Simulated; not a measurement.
# Mo2W: one candidate structure

Where does Mo2W go from the start given, cadmium chloride type (R-3m, No. 166)?

Computed with an electronic-structure code (DFT PBE, scalar-relativistic, plane waves, PAW, unless a step's input says otherwise).

## (1) The structure to begin with

Symmetry: R-3m, No. 166, trigonal system. Conventional cell: a = 3.301 Å, b = 3.301 Å, c = 14.954 Å, α = 90.00°, β = 90.00°, γ = 120.00°. Around Mo (site symmetry 3m) lie 3 W at 2.28 Å. W (site symmetry -3m) is surrounded by 6 Mo at 2.28 Å.

Coordinates:

```
CELL_PARAMETERS angstrom
1.65043 0.95288 4.98472
-1.65043 0.95288 4.98472
0.00000 -1.90575 4.98472
ATOMIC_POSITIONS crystal
Mo 0.75000 0.75000 0.75000
Mo 0.25000 0.25000 0.25000
W 0.00000 0.00000 0.00000
```

## (2) Probe: one point at the start

input.yaml

```yaml
crystal:
  lattice:
    - [1.6504301513, 0.9528762922, 4.9847212583]
    - [-1.6504301513, 0.9528762922, 4.9847212583]
    - [0.0, -1.9057525843, 4.9847212583]
  atoms:
    - { symbol: Mo, position: [0.75, 0.75, 0.75] }
    - { symbol: Mo, position: [0.25, 0.25, 0.25] }
    - { symbol: W, position: [0.0, 0.0, 0.0] }
basis:
  ecutwfc: 420
kpoints:
  mp_grid: { grid: [6, 6, 6] }
hamiltonian:
  xc: pbe
scf:
  occupations: { method: gaussian, width: 0.1 }
  lower_state_search: "off"
output:
  forces: true
  stress: true
  eigenvalues: true
```

Command:

```sh
$ dft run input.yaml --threads 1 --pin off --max-ram 2560MiB --backend cpu --events-out ev --progress --plain --runs-dir out
```

The log of the run, shortened:

```text
Warning: RAYON_NUM_THREADS=1 ignored (pool sized by the plan → 1); use --threads N
[...]
Pseudopotentials: kind: paw
Pseudopotential: Mo, paw, valence charge 14, recommended cutoff 420 eV (normal), Mo.paw
Pseudopotential: W, paw, valence charge 14, recommended cutoff 420 eV (normal), W.paw
Functional definition: PBE
[...]
Crystal: 3 atoms, lattice volume = 47.036 Å³
Basis set: ecut = 420 eV, 935 PW (Γ), FFT grids on a1−a3, a2−a3, a3, exchange–correlation on 48×48×72 points (8 copies of the dense FFT grid, shifted against one another)
Bands: 26, of which v1, the nominal top of the filled ones, is band 21 counted from 1 (20 counted from 0)
Symmetry: 12 space group operations
[...]
SCF iter   6: F=-20288.991452 eV  HF=-20288.991452 eV  |F-HF|=9.71e-10  |Δ(HF+E_count)|=   5.56e-8  Δρ=1.31e-5  dr2=8.89e-8  ethr=2.38e-10  ⟨swp⟩=5.1  Hψ=3624  notcnv=0
[...]
SCF converged after 6 iterations
Free energy (F): -20288.991452 eV
[...]
E sigma→0 (E₀):  -20288.983722 eV
Entropy (-TS):   -0.015460 eV (-5.153 meV/atom)
Fermi energy:    21.292870 eV
[...]
--- Forces (eV/Å), atoms counted from 1 ---
  atom   1  Mo    -0.00000000     0.00000000     9.42402166
  atom   2  Mo    -0.00000000    -0.00000000    -9.42402166
  atom   3  W     -0.00000000     0.00000000    -0.00000000
[...]
--- Stress (GPa, compression-positive) ---
       80.975444       0.000000       0.000000
       -0.000000      80.975444      -0.000000
        0.000000      -0.000000      67.892048
  P = ⅓ Tr σ = 76.6143 GPa (766.143 kbar)
--- Band table (eV; the first three rows and the last of 32) ---
[... band rows left out ...]
[...]
```

It took 1 s on 1 thread of Intel Xeon 6975P-C (Granite Rapids), shared host; peak memory 0.36 GiB.

The probe gives pressure 76.6 GPa, largest force 9.42 eV/Å, gap on this mesh none (metal). With stress or forces this large, a rough relaxation on a coarse mesh goes ahead of the careful one.

## (3) Rough relaxation on the coarse mesh

input.yaml, as its differences from that of step 2:

```diff
@@ -22 +22,6 @@
   eigenvalues: true
+relax:
+  adjacent_minimum: "off"
+  f_tol: 0.04
+  max_steps: 70
+  cell: { stress_tol: 0.4 }
```

Command:

```sh
$ dft run input.yaml --threads 1 --pin off --max-ram 2560MiB --backend cpu --events-out ev --progress --plain --runs-dir out
```

The log of the run:

```text
Warning: RAYON_NUM_THREADS=1 ignored (pool sized by the plan → 1); use --threads N
basis.fft_grid_basis auto: the FFT boxes are laid along the combinations [[1, 0, -1], [0, 1, -1], [0, 0, 1]] of the cell's own vectors, 3.301, 3.301 and 5.337 Å long. The dense box has 24×24×36 points. Along the cell's own vectors, as sized, it would have 36×36×36, 2.25 times as many. Of the 12 symmetry operations that the crystal satisfies within crystal.symmetry.tolerance (time reversal apart; of a slab, those that keep its plane) the dense box along the cell's own vectors carries 12, and the one as laid loses 8 of those. basis.fft_grid_basis: typed keeps the cell's own vectors: state it where this run's energies or levels are differenced outside the engine with another run's, or held beside a run that keeps those vectors.
Engine: dft, x86_64-unknown-linux-gnu
Pseudopotentials: kind: paw
Pseudopotential: Mo, paw, valence charge 14, recommended cutoff 420 eV (normal), Mo.paw
Pseudopotential: W, paw, valence charge 14, recommended cutoff 420 eV (normal), W.paw
Functional definition: PBE
  parameter kappa = 0.804
  parameter beta = 0.06672455060314922
  exchange = pbe_x(kappa = kappa, mu = beta*pi^2/3)
  correlation = pbe_c(beta = beta)
Crystal: 3 atoms, lattice volume = 47.036 Å³
Basis set: ecut = 420 eV, 935 PW (Γ), FFT grids on a1−a3, a2−a3, a3, exchange–correlation on 48×48×72 points (8 copies of the dense FFT grid, shifted against one another)
Bands: 26, of which v1, the nominal top of the filled ones, is band 21 counted from 1 (20 counted from 0)
Symmetry: 12 space group operations
Space group: R-3m (ITA 166), of the structure as read, at distance tolerance 3.6e-5 Å
k-points: 32 of 216
Non-local potential: Mo, projectors of the file, l = 0: 3, l = 1: 2, l = 2: 2, l = 3: 1
Non-local potential: W, projectors of the file, l = 0: 3, l = 1: 2, l = 2: 2, l = 3: 1
PAW form: soft (Blöchl's): semilocal exchange-correlation on the pseudo side does not see the compensation charge
PAW one-centre angular grid: Mo, 590 points (default); XC on 64 Gauss nodes
PAW one-centre angular grid: W, 590 points (default); XC on 64 Gauss nodes
Initial density: superposition of atomic densities (neutral atoms: chi_scale 0, normalization atom), corrected by the library's trained network
Initial wavefunctions: pseudopotential atomic-orbital guess
Functional: x = pbe(κ = 0.804, μ = 0.2195149727645171), c = pbe(β = 0.06672455060314922)
SCF iter   1: F=—  HF=-20288.996371 eV  |F-HF|=—  |Δ(HF+E_count)|=         —  Δρ=1.30e-2  dr2=3.56e-2  ethr=1.77e-3  ⟨swp⟩=5.3  Hψ=3684  notcnv=0
preconditioner: auto → Kerker (q_TF=auto, 2.677 Å⁻¹)  [metal: Δε(μ)=0.027 eV  Ē_g=5.195 eV  σ=0.100 eV  W_gap=0.15  n_scr=16 (ndim 8)  ℏωp=23.0 eV  f_vac=0.000  D(μ)=3.13/eV (n_scr^D=28)]
SCF iter   2: F=—  HF=-20288.993370 eV  |F-HF|=—  |Δ(HF+E_count)|=   3.00e-3  Δρ=7.47e-3  dr2=1.27e-2  ethr=8.48e-5  ⟨swp⟩=1.0  Hψ=1088  notcnv=0
SCF iter   3: F=—  HF=-20288.991495 eV  |F-HF|=—  |Δ(HF+E_count)|=   1.87e-3  Δρ=7.63e-4  dr2=2.87e-4  ethr=3.02e-5  ⟨swp⟩=2.0  Hψ=1015  notcnv=0
SCF iter   4: F=—  HF=-20288.991462 eV  |F-HF|=—  |Δ(HF+E_count)|=   3.30e-5  Δρ=1.83e-4  dr2=2.00e-5  ethr=6.84e-7  ⟨swp⟩=2.1  Hψ=1116  notcnv=0
SCF iter   5: F=—  HF=-20288.991452 eV  |F-HF|=—  |Δ(HF+E_count)|=   1.01e-5  Δρ=4.91e-5  dr2=1.44e-6  ethr=4.75e-8  ⟨swp⟩=2.2  Hψ=1019  notcnv=0
SCF iter   6: F=-20288.991452 eV  HF=-20288.991452 eV  |F-HF|=9.20e-10  |Δ(HF+E_count)|=   5.55e-8  Δρ=1.31e-5  dr2=8.90e-8  ethr=2.38e-10  ⟨swp⟩=5.0  Hψ=3633  notcnv=0
SCF 1 converged in 6 iterations: F = -20288.991452 eV  dr2 = 8.90e-8
relax step   1: F+E_penalty+E_count = -20288.99145227 eV  Δ(F+E_penalty+E_count) = +0.000e0 eV  max|allowed force component| = 9.424e0 eV/Å  Δτ_max = 0.0000 Å  P = +76.614 GPa  Ω = 47.036 Å³  (6 SCF iters, dr2 threshold 1.00e-7 eV, accepted)
Crystal: 3 atoms, lattice volume = 52.109 Å³
Basis set: ecut = 420 eV, 1025 PW (Γ), FFT grids on a1−a3, a2−a3, a3, exchange–correlation on 48×48×72 points (8 copies of the dense FFT grid, shifted against one another)
Initial density: handed on by an earlier stage of this run
Initial wavefunctions: those handed on with the density
SCF iter   1: F=—  HF=-20293.599060 eV  |F-HF|=—  |Δ(HF+E_count)|=         —  Δρ=5.57e-2  dr2=4.82e0  ethr=3.10e-3  ⟨swp⟩=7.1  Hψ=3802  notcnv=0
preconditioner: auto → Kerker (q_TF=auto, 2.632 Å⁻¹)  [metal: Δε(μ)=0.025 eV  Ē_g=4.386 eV  σ=0.100 eV  W_gap=0.14  n_scr=16 (ndim 8)  ℏωp=21.8 eV  f_vac=0.000  D(μ)=3.15/eV (n_scr^D=28)]
SCF iter   2: F=—  HF=-20293.158919 eV  |F-HF|=—  |Δ(HF+E_count)|=   4.40e-1  Δρ=2.89e-2  dr2=1.36e0  ethr=3.10e-3  ⟨swp⟩=2.0  Hψ=1180  notcnv=0  defer=10
SCF iter   3: F=—  HF=-20292.981285 eV  |F-HF|=—  |Δ(HF+E_count)|=   1.78e-1  Δρ=3.79e-3  dr2=1.50e-2  ethr=3.10e-3  ⟨swp⟩=2.0  Hψ=1236  notcnv=0  defer=10
SCF iter   4: F=—  HF=-20292.978200 eV  |F-HF|=—  |Δ(HF+E_count)|=   3.08e-3  Δρ=9.03e-4  dr2=1.01e-3  ethr=3.58e-5  ⟨swp⟩=2.4  Hψ=1529  notcnv=0  defer=11
SCF iter   5: F=—  HF=-20292.978003 eV  |F-HF|=—  |Δ(HF+E_count)|=   1.98e-4  Δρ=2.95e-4  dr2=5.90e-5  ethr=2.42e-6  ⟨swp⟩=2.0  Hψ=1094  notcnv=0  defer=11
SCF iter   6: F=—  HF=-20292.977984 eV  |F-HF|=—  |Δ(HF+E_count)|=   1.93e-5  Δρ=6.74e-5  dr2=2.34e-6  ethr=1.40e-7  ⟨swp⟩=2.0  Hψ=1080  notcnv=0  defer=11
SCF iter   7: F=-20292.977984 eV  HF=-20292.977984 eV  |F-HF|=2.09e-8  |Δ(HF+E_count)|=   1.22e-7  Δρ=1.27e-5  dr2=9.11e-8  ethr=7.14e-10  ⟨swp⟩=6.8  Hψ=3510  notcnv=0
SCF 2 converged in 7 iterations: F = -20292.977984 eV  dr2 = 9.11e-8
relax step   2: F+E_penalty+E_count = -20292.97798363 eV  Δ(F+E_penalty+E_count) = -3.987e0 eV  max|allowed force component| = 4.158e0 eV/Å  Δτ_max = 0.1992 Å  P = +12.832 GPa  Ω = 52.109 Å³  energy of the carried Pulay correction = -2.016e-3 eV  (7 SCF iters, dr2 threshold 3.00e-7 eV, accepted)
Crystal: 3 atoms, lattice volume = 51.011 Å³
Basis set: ecut = 420 eV, 1001 PW (Γ), FFT grids on a1−a3, a2−a3, a3, exchange–correlation on 48×48×72 points (8 copies of the dense FFT grid, shifted against one another)
SCF iter   1: F=—  HF=-20294.591658 eV  |F-HF|=—  |Δ(HF+E_count)|=         —  Δρ=4.55e-2  dr2=2.86e0  ethr=3.10e-3  ⟨swp⟩=7.6  Hψ=4035  notcnv=0
preconditioner: auto → Kerker (q_TF=auto, 2.641 Å⁻¹)  [metal: Δε(μ)=0.010 eV  Ē_g=4.472 eV  σ=0.100 eV  W_gap=0.06  n_scr=16 (ndim 8)  ℏωp=22.1 eV  f_vac=0.000  D(μ)=3.05/eV (n_scr^D=28)]
SCF iter   2: F=—  HF=-20294.359841 eV  |F-HF|=—  |Δ(HF+E_count)|=   2.32e-1  Δρ=2.35e-2  dr2=7.16e-1  ethr=3.10e-3  ⟨swp⟩=1.7  Hψ=1119  notcnv=0  defer=4
SCF iter   3: F=—  HF=-20294.288235 eV  |F-HF|=—  |Δ(HF+E_count)|=   7.16e-2  Δρ=3.54e-3  dr2=5.00e-3  ethr=1.70e-3  ⟨swp⟩=2.0  Hψ=1182  notcnv=0  defer=13
SCF iter   4: F=—  HF=-20294.287791 eV  |F-HF|=—  |Δ(HF+E_count)|=   4.44e-4  Δρ=7.49e-4  dr2=8.95e-4  ethr=1.19e-5  ⟨swp⟩=2.0  Hψ=1516  notcnv=0  defer=16
SCF iter   5: F=—  HF=-20294.287689 eV  |F-HF|=—  |Δ(HF+E_count)|=   1.02e-4  Δρ=2.12e-4  dr2=2.88e-5  ethr=2.13e-6  ⟨swp⟩=2.0  Hψ=1031  notcnv=0  defer=16
SCF iter   6: F=—  HF=-20294.287685 eV  |F-HF|=—  |Δ(HF+E_count)|=   3.71e-6  Δρ=5.23e-5  dr2=1.48e-6  ethr=6.86e-8  ⟨swp⟩=2.0  Hψ=1115  notcnv=0  defer=15
SCF iter   7: F=-20294.287685 eV  HF=-20294.287685 eV  |F-HF|=9.68e-10  |Δ(HF+E_count)|=   6.12e-8  Δρ=8.43e-6  dr2=2.85e-8  ethr=7.14e-10  ⟨swp⟩=6.8  Hψ=3342  notcnv=0
SCF 3 converged in 7 iterations: F = -20294.287685 eV  dr2 = 2.85e-8
relax step   3: F+E_penalty+E_count = -20294.28768475 eV  Δ(F+E_penalty+E_count) = -1.310e0 eV  max|allowed force component| = 1.057e0 eV/Å  Δτ_max = 0.1948 Å  P = +4.370 GPa  Ω = 51.011 Å³  energy of the carried Pulay correction = -1.597e-3 eV  (7 SCF iters, dr2 threshold 3.00e-7 eV, accepted)
[... from here on, the SCF cycles and remarks between the steps are left out ...]
relax step   4: F+E_penalty+E_count = -20294.64991446 eV  Δ(F+E_penalty+E_count) = -3.622e-1 eV  max|allowed force component| = 2.978e-1 eV/Å  Δτ_max = 0.0192 Å  P = -2.497 GPa  Ω = 51.755 Å³  energy of the carried Pulay correction = -1.882e-3 eV  (6 SCF iters, dr2 threshold 3.00e-7 eV, accepted)
relax step   5: F+E_penalty+E_count = -20294.98131792 eV  Δ(F+E_penalty+E_count) = -3.314e-1 eV  max|allowed force component| = 4.624e-1 eV/Å  Δτ_max = 0.0189 Å  P = -3.110 GPa  Ω = 50.974 Å³  energy of the carried Pulay correction = -1.583e-3 eV  (6 SCF iters, dr2 threshold 3.00e-7 eV, accepted)
relax step   6: F+E_penalty+E_count = -20295.22882091 eV  Δ(F+E_penalty+E_count) = -2.475e-1 eV  max|allowed force component| = 1.789e-1 eV/Å  Δτ_max = 0.0282 Å  P = -3.758 GPa  Ω = 50.403 Å³  energy of the carried Pulay correction = -1.362e-3 eV  (6 SCF iters, dr2 threshold 3.00e-7 eV, accepted)
relax step   7: F+E_penalty+E_count = -20295.34096737 eV  Δ(F+E_penalty+E_count) = -1.121e-1 eV  max|allowed force component| = 2.332e-1 eV/Å  Δτ_max = 0.0244 Å  P = +1.814 GPa  Ω = 48.676 Å³  energy of the carried Pulay correction = -6.754e-4 eV  (6 SCF iters, dr2 threshold 3.00e-7 eV, accepted)
relax step   8: F+E_penalty+E_count = -20295.34645888 eV  Δ(F+E_penalty+E_count) = -5.492e-3 eV  max|allowed force component| = 1.033e-1 eV/Å  Δτ_max = 0.0063 Å  P = -1.396 GPa  Ω = 49.150 Å³  energy of the carried Pulay correction = -8.660e-4 eV  (6 SCF iters, dr2 threshold 3.00e-7 eV, accepted)
relax step   9: F+E_penalty+E_count = -20295.34873457 eV  Δ(F+E_penalty+E_count) = -2.276e-3 eV  max|allowed force component| = 2.891e-2 eV/Å  Δτ_max = 0.0093 Å  P = +0.285 GPa  Ω = 48.743 Å³  energy of the carried Pulay correction = -7.025e-4 eV  (6 SCF iters, dr2 threshold 3.00e-7 eV, accepted)
relax step  10: F+E_penalty+E_count = -20295.34897639 eV  Δ(F+E_penalty+E_count) = -2.418e-4 eV  max|allowed force component| = 1.605e-3 eV/Å  Δτ_max = 0.0018 Å  P = +0.002 GPa  Ω = 48.836 Å³  energy of the carried Pulay correction = -7.398e-4 eV  (6 SCF iters, dr2 threshold 3.00e-7 eV, accepted)
relax step  11: F+E_penalty+E_count = -20295.39269319 eV  Δ(F+E_penalty+E_count) = -4.372e-2 eV  max|allowed force component| = 6.754e-3 eV/Å  Δτ_max = 0.0000 Å  P = +1.338 GPa  Ω = 48.836 Å³  stress off target by 3.85e0 GPa  SCF on the basis re-selected at this cell (its energy is not comparable with the rows above)  (6 SCF iters)
relax step  12: F+E_penalty+E_count = -20295.40062716 eV  Δ(F+E_penalty+E_count) = -7.934e-3 eV  max|allowed force component| = 5.635e-3 eV/Å  Δτ_max = 0.0017 Å  P = +0.465 GPa  Ω = 48.915 Å³  energy of the carried Pulay correction = -1.463e-5 eV  (6 SCF iters, dr2 threshold 3.00e-7 eV, accepted)
relax step  13: F+E_penalty+E_count = -20295.40102226 eV  Δ(F+E_penalty+E_count) = -3.951e-4 eV  max|allowed force component| = 1.136e-4 eV/Å  Δτ_max = 0.0003 Å  P = +0.024 GPa  Ω = 48.982 Å³  energy of the carried Pulay correction = -3.346e-5 eV  (6 SCF iters, dr2 threshold 3.00e-7 eV, accepted)
iter 1 solved again at ethr=2.17e-8 eV; its pass at ethr=3.10e-3 eV (dr2=9.12e-6 eV) is discarded
SCF iter   1: F=—  HF=-20295.401038 eV  |F-HF|=—  |Δ(HF+E_count)|=         —  Δρ=4.10e-5  dr2=7.63e-8  ethr=2.17e-8  ⟨swp⟩=3.2  Hψ=5582  notcnv=0
preconditioner: auto → Kerker (q_TF=auto, 2.659 Å⁻¹)  [metal: Δε(μ)=0.018 eV  Ē_g=4.370 eV  σ=0.100 eV  W_gap=0.10  n_scr=16 (ndim 8)  ℏωp=22.5 eV  f_vac=0.000  D(μ)=3.93/eV (n_scr^D=42)]
SCF iter   2: F=—  HF=-20295.401034 eV  |F-HF|=—  |Δ(HF+E_count)|=   4.42e-6  Δρ=2.12e-5  dr2=1.96e-8  ethr=1.82e-10  ⟨swp⟩=2.1  Hψ=1167  notcnv=0
iter 3 did not close the SCF: its close was put off for the readings that it lacked (scf_convergence_deferred on its scf_iter line)
SCF iter   3: F=-20295.401034 eV  HF=-20295.401034 eV  |F-HF|=1.09e-10  |Δ(HF+E_count)|=   1.36e-7  Δρ=1.21e-6  dr2=1.87e-10  ethr=4.66e-11  ⟨swp⟩=3.0  Hψ=1588  notcnv=0
iter 4 did not close the SCF: its close was put off for the readings that it lacked (scf_convergence_deferred on its scf_iter line)
SCF iter   4: F=-20295.401034 eV  HF=-20295.401034 eV  |F-HF|=0.00e0  |Δ(HF+E_count)|=  1.35e-10  Δρ=1.07e-7  dr2=1.86e-12  ethr=1.00e-12  ⟨swp⟩=2.2  Hψ=1087  notcnv=0
iter 5 did not close the SCF: its close was put off for the readings that it lacked (scf_convergence_deferred on its scf_iter line)
SCF iter   5: F=-20295.401034 eV  HF=-20295.401034 eV  |F-HF|=0.00e0  |Δ(HF+E_count)|=  3.64e-12  Δρ=2.52e-8  dr2=8.48e-14  ethr=1.00e-12  ⟨swp⟩=1.0  Hψ=832  notcnv=0
iter 6 did not close the SCF: its close was put off for the readings that it lacked (scf_convergence_deferred on its scf_iter line)
SCF iter   6: F=-20295.401034 eV  HF=-20295.401034 eV  |F-HF|=0.00e0  |Δ(HF+E_count)|=  7.28e-12  Δρ=4.50e-9  dr2=7.62e-15  ethr=1.00e-12  ⟨swp⟩=1.0  Hψ=832  notcnv=0
SCF iter   7: F=-20295.401034 eV  HF=-20295.401034 eV  |F-HF|=7.28e-12  |Δ(HF+E_count)|=    0.00e0  Δρ=8.10e-10  dr2=3.21e-16  ethr=1.00e-12  ⟨swp⟩=1.0  Hψ=1792  notcnv=0
SCF 14 converged in 7 iterations: F = -20295.401034 eV  dr2 = 3.21e-16
relax step  14: F+E_penalty+E_count = -20295.40103386 eV  Δ(F+E_penalty+E_count) = -1.160e-5 eV  max|allowed force component| = 7.673e-5 eV/Å  Δτ_max = 0.0000 Å  P = +0.023 GPa  Ω = 48.982 Å³  stress off target by 2.33e-2 GPa  SCF on the basis re-selected at this cell (its energy is not comparable with the rows above)  (7 SCF iters)
basis re-selected at this cell: Δ(F+E_penalty+E_count) = -1.160e-5 eV, ΔP = -0.001 GPa vs the last step (what re-selecting the basis moved, of the pressure what is left beyond the Pulay correction that the steps carried, after the strain that the cell walked since its last selection, with what the two solves' SCF thresholds leave and, on support functions, any second-order correction that the steps lacked; it is no measure of the basis error at this ecutwfc). This SCF's stress stands 2.33e-2 GPa from its target on what of the cell is left free (relax.cell.stress_tol is 4.00e-1 GPa) and its largest allowed force component is 7.67e-5 eV/Å (relax.f_tol is 4.00e-2 eV/Å): within both
SCF converged after 7 iterations
Free energy (F): -20295.401034 eV
Harris-Foulkes:  -20295.401034 eV  (|F-HF|=7.28e-12)
Internal energy: -20295.381405 eV  (E = F + TS)
E sigma→0 (E₀):  -20295.391220 eV
Entropy (-TS):   -0.019628 eV (-6.543 meV/atom)
Fermi energy:    20.466147 eV
--- Per-component energies (eV) ---
  E_band       = -223.767478
  E_kinetic    = 1331.797820
  E_local      = -2290.768869  (includes V_loc(G=0)·N_el)
  E_nonlocal   = 288.459970
  E_hartree    = 777.945125
  E_xc         = -632.988681
  E_vxc        = -695.622908  (∫ρ·V_xc dr)
  E_paw        = -14965.541477  (= ΣΔE_a)
  E_vpaw       = -413.523766  (= ΣTr[D̂ρ^β])
  E_aug_tail   = 0.000025  (compensation charges beyond the density's cutoff)
  E_ewald      = -4804.285318
  E_smearing   = -0.019628  (= −TS)
  E_closure    = -0.000000  (closes the sum)
  Σ components = -20295.401034   (vs F -20295.401034, Δ=0.00e0)
--- Forces (eV/Å), atoms counted from 1 ---
  atom   1  Mo     0.00000000     0.00000000     0.00007673
  atom   2  Mo     0.00000000    -0.00000000    -0.00007673
  atom   3  W     -0.00000000     0.00000000    -0.00000000
  max |Σ_I F_I| component: 1.36e-20 eV/Å
--- Stress (GPa, compression-positive) ---
        0.023340       0.000000       0.000000
        0.000000       0.023340      -0.000000
        0.000000      -0.000000       0.020997
  P = ⅓ Tr σ = 0.0226 GPa (0.226 kbar)
--- Band table (eV; the first three rows and the last of 32) ---
  k-point 0: bands = ["-53.3191", "-40.2872", "-40.1439", "-17.6720", "-17.3427", "-17.3427", "-14.6929", "-14.0861", "-14.0861", "-13.9399", "-13.9399", "-13.8625", "12.5820", "15.4308", "15.9944", "18.6190", "18.6190", "19.4428", "19.4428", "19.4611", "19.4611", "20.5016", "20.7506", "21.3566", "21.5281", "21.5281"]
  k-point 1: bands = ["-53.3098", "-40.2605", "-40.1336", "-17.6494", "-17.4952", "-17.3778", "-14.6341", "-14.2354", "-14.1340", "-14.0781", "-13.9605", "-13.8868", "13.4769", "16.1302", "16.5836", "17.9210", "18.1277", "18.6964", "19.0062", "19.7288", "19.7462", "20.1144", "20.3296", "21.3318", "21.3793", "22.1148"]
  k-point 2: bands = ["-53.2911", "-40.2014", "-40.1179", "-17.7839", "-17.6029", "-17.4471", "-14.6319", "-14.5151", "-14.2311", "-14.2244", "-14.0058", "-13.9546", "15.2044", "15.9029", "16.7440", "17.2598", "17.7024", "18.2263", "18.6700", "20.2318", "20.6482", "21.0694", "21.2223", "21.7097", "22.3108", "23.5025"]
  k-point 31: bands = ["-53.3191", "-40.2896", "-40.1415", "-17.6883", "-17.3429", "-17.3429", "-14.5581", "-14.0784", "-14.0784", "-13.9857", "-13.9476", "-13.9476", "13.2863", "14.8129", "15.4387", "18.6633", "18.6633", "19.2302", "19.2302", "19.6555", "19.6555", "19.9493", "20.5574", "21.4731", "21.4731", "22.8663"]
--- Relaxed structure (12 steps of the walk, 12 accepted, 2 SCFs on fresh bases) ---
  F+E_penalty+E_count = -20295.40103386 eV   max|allowed force component| = 7.673e-5 eV/Å   (the final SCF, on the basis selected at the relaxed cell)
  cell:  # Å, volume = 48.9821 Å³
    - [1.5002725328361175, 0.8661827507117384, 6.282127235318881]
    - [-1.5002725328361175, 0.8661827507117384, 6.282127235318881]
    - [4.524719074230382e-34, -1.7323655013604635, 6.282127235327569]
  atoms:
    - { symbol: Mo, position: [0.776167897460866, 0.776167897460866, 0.7761678974608659] }
    - { symbol: Mo, position: [0.22383210253913413, 0.22383210253913413, 0.22383210253913408] }
    - { symbol: W, position: [5.461794112246042e-19, 5.461794112246038e-19, 5.461794112499377e-19] }
```

Run time: 16 s. Hardware: 1 thread of Intel Xeon 6975P-C (Granite Rapids), shared host; peak memory 0.39 GiB.

The steps of the relaxation:

```
step  E - E(step 1) (eV/cell)  largest force component (eV/Å)  pressure (GPa)  volume (Å³)
   1                   0.0000                          9.4240           76.61        47.04
   2                  -3.9865                          4.1578           12.83        52.11
   3                  -5.2962                          1.0570            4.37        51.01
   4                  -5.6585                          0.2978           -2.50        51.76
   5                  -5.9899                          0.4624           -3.11        50.97
   6                  -6.2374                          0.1789           -3.76        50.40
   7                  -6.3495                          0.2332            1.81        48.68
   8                  -6.3550                          0.1033           -1.40        49.15
   9                  -6.3573                          0.0289            0.29        48.74
  10                  -6.3575                          0.0016            0.00        48.84
  11                  -6.4012                          0.0068            1.34        48.84
  12                  -6.4092                          0.0056            0.47        48.91
  13                  -6.4096                          0.0001            0.02        48.98
  14                  -6.4096                          0.0001            0.02        48.98
```

Step 1 is the start. Steps 11, 14 each repeat the geometry before them on a plane-wave basis chosen anew, so the energy can jump there without any move.

Lengths and angles in the start's conventional setting:

|  | before | after | change |
| --- | --- | --- | --- |
| a (Å) | 3.301 | 3.001 | -9.1 % |
| b (Å) | 3.301 | 3.001 | -9.1 % |
| c (Å) | 14.954 | 18.846 | +26.0 % |
| volume (Å³/atom) | 15.68 | 16.33 | +4.1 % |
| shortest distance (Å) | 2.277 | 2.694 | +18.3 % |
| space group (0.01 Å) | R-3m | R-3m | same |

The run keeps the 12 symmetry operations of the start, so it could not have lowered the symmetry.

(Part 1 of 3 ends here.)
